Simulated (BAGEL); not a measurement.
# BCl2O (SMILES [O]B(Cl)Cl) at UHF/6-31G(d) (density fitting with qzvpp-jkfit, spherical functions)

Aim: the vertical electron affinity of BCl2O at UHF/6-31G* (density fitting with qzvpp-jkfit, spherical functions), from 2 runs. 

The results are computed with BAGEL 1.2.2.

## Step 1: The system as given

BCl2O: 4 atoms, total charge 0, spin state doublet. SMILES: `[O]B(Cl)Cl`. The shape is that of a PBE0-D4/def2-TZVP optimisation.

Bond lengths: O1–B2 1.328 Å, B2–Cl3 1.744 Å, B2–Cl4 1.744 Å. Angles: O1–B2–Cl3 117.7°, O1–B2–Cl4 117.7°, Cl3–B2–Cl4 124.6°.

## Step 2: The energy at UHF/6-31G(d) (density fitting with qzvpp-jkfit, spherical functions)

File input.json:

```json
{ "bagel": [

{
  "title": "molecule",
  "basis": "6-31gs.json",
  "df_basis": "qzvpp-jkfit",
  "angstrom": true,
  "geometry": [
    { "atom": "O", "xyz": [       0.159300,      -1.173100,      -0.780100 ] },
    { "atom": "B", "xyz": [       0.021500,      -0.075700,      -0.045700 ] },
    { "atom": "Cl", "xyz": [      -1.514200,       0.187800,       0.737800 ] },
    { "atom": "Cl", "xyz": [       1.388900,       1.000900,       0.067700 ] }
  ]
},

{
  "title": "uhf",
  "nopen": 1
},

{
  "title": "print",
  "file": "orbitals.molden",
  "orbitals": true
}

]}
```

The basis set 6-31G* is read from a file made from the Basis Set Exchange's data (not shown).

Launch:

```sh
$ BAGEL_NUM_THREADS=1 BAGEL input.json > input.out
```

The log of the run:

```text
* using 1 threads per process

  ===============================================================
  ===============================================================

  *** Geometry ***

  { "atom" : "O", "xyz" : [      0.301033,     -2.216838,     -1.474175 ] },
  { "atom" : "B", "xyz" : [      0.040629,     -0.143052,     -0.086360 ] },
  { "atom" : "Cl", "xyz" : [     -2.861423,      0.354891,      1.394240 ] },
  { "atom" : "Cl", "xyz" : [      2.624641,      1.891427,      0.127934 ] },

  Number of auxiliary basis functions:      408

  Since a DF basis is specified, we compute 2- and 3-index integrals:
    o Being stored without compression. Storage requirement is 0.013 GB

  Number of basis functions:       64
  Number of electrons      :       47

    * METHOD: MOLECULE                             0.15

  *** Open-shell HF ***

  === Nuclear Repulsion ===
   171.6145203464

      * DIIS with orbital gradients will be used.

  === UHF iteration (6-31gs.json) ===
      0      -1018.19447273          0.05263958           0.08
      1      -1018.15828890          0.06867697           0.08
      2      -1018.16425876          0.06137083           0.08
      3      -1018.55447558          0.00907808           0.08
      4      -1018.58556117          0.00445921           0.08
      5      -1018.59620564          0.00165519           0.08
      6      -1018.59805742          0.00077851           0.07
      7      -1018.59817127          0.00023638           0.07
      8      -1018.59821291          0.00008871           0.07
      9      -1018.59821957          0.00001072           0.08
     10      -1018.59822087          0.00000424           0.08
     11      -1018.59822129          0.00000230           0.08
     12      -1018.59822142          0.00000120           0.08
     13      -1018.59822144          0.00000044           0.08
     14      -1018.59822145          0.00000019           0.07
     15      -1018.59822145          0.00000007           0.07
     16      -1018.59822145          0.00000003           0.08
     17      -1018.59822145          0.00000001           0.07
     18      -1018.59822145          0.00000001           0.08
    * SCF iteration converged.

    * S^2 (UHF) is 0.7590

    * Permanent dipole moment:
           (    0.004743,    -0.037884,    -0.025321) a.u.

    * METHOD: UHF                                  1.55

    * METHOD: PRINT                                0.01

  ===============================================================
```

It took 1.8 s on 1 thread of Arm Neoverse V1, shared host.

## Step 3: The singlet anion, same level

File calc.json:

```json
{ "bagel" : [

{
  "title" : "molecule",
  "basis" : "6-31gs.json",
  "df_basis" : "qzvpp-jkfit",
  "angstrom" : true,
  "geometry" : [
    { "atom" : "O", "xyz" : [       0.159300,      -1.173100,      -0.780100 ] },
    { "atom" : "B", "xyz" : [       0.021500,      -0.075700,      -0.045700 ] },
    { "atom" : "Cl", "xyz" : [      -1.514200,       0.187800,       0.737800 ] },
    { "atom" : "Cl", "xyz" : [       1.388900,       1.000900,       0.067700 ] }
  ]
},

{ "title" : "hf", "charge" : -1 },

{ "title" : "print", "file" : "orbitals.molden", "orbitals" : true }

]}
```

The basis set 6-31G* is read from a file made from the Basis Set Exchange's data (not shown).

Launch:

```sh
$ BAGEL_NUM_THREADS=1 BAGEL calc.json > calc.out
```

The log of the run:

```text
* using 1 threads per process

  ===============================================================
  ===============================================================

  *** Geometry ***

  { "atom" : "O", "xyz" : [      0.301033,     -2.216838,     -1.474175 ] },
  { "atom" : "B", "xyz" : [      0.040629,     -0.143052,     -0.086360 ] },
  { "atom" : "Cl", "xyz" : [     -2.861423,      0.354891,      1.394240 ] },
  { "atom" : "Cl", "xyz" : [      2.624641,      1.891427,      0.127934 ] },

  Number of auxiliary basis functions:      408

  Since a DF basis is specified, we compute 2- and 3-index integrals:
    o Being stored without compression. Storage requirement is 0.013 GB

  Number of basis functions:       64
  Number of electrons      :       47

    * METHOD: MOLECULE                             0.15

  *** RHF ***

  === Nuclear Repulsion ===
   171.6145203464

      * DIIS with orbital gradients will be used.

  === RHF iteration (6-31gs.json) ===
      0      -1018.39263778          0.02589019           0.04
      1      -1018.48900410          0.02368408           0.04
      2      -1018.65285312          0.00178998           0.04
      3      -1018.65457804          0.00055150           0.04
      4      -1018.65478983          0.00019027           0.04
      5      -1018.65482974          0.00008386           0.04
      6      -1018.65483771          0.00002933           0.04
      7      -1018.65483857          0.00000742           0.04
      8      -1018.65483860          0.00000454           0.04
      9      -1018.65483861          0.00000082           0.04
     10      -1018.65483861          0.00000022           0.04
     11      -1018.65483861          0.00000008           0.04
     12      -1018.65483861          0.00000002           0.04
     13      -1018.65483861          0.00000001           0.04
    * SCF iteration converged.

    * Permanent dipole moment:
           (    0.152923,    -1.217884,    -0.815030) a.u.

    * METHOD: HF                                   0.66

    * METHOD: PRINT                                0.01

  ===============================================================
```

It took 0.95 s on 1 thread of Arm Neoverse V1, shared host.

## Step 4: Results

At UHF/6-31G* (density fitting with qzvpp-jkfit, spherical functions):

```
                                                            quantity           value
                                         doublet BCl2O: total energy  -1018.59822 Eh
                                        doublet BCl2O: dipole moment          0.12 D
                                                 doublet BCl2O: ⟨S²⟩           0.759
                                         singlet anion: total energy  -1018.65484 Eh
                                          singlet anion: HOMO energy        -4.73 eV
                                          singlet anion: LUMO energy        10.89 eV
singlet anion: HOMO–LUMO gap (to an unbound level, set by the basis)        15.62 eV
                   vertical electron affinity (to the singlet anion)        1.541 eV
```

**Reading.** At fixed nuclei the extra electron is bound by 1.54 eV (36 kcal/mol). The basis has no diffuse functions, so the error can pass this value.
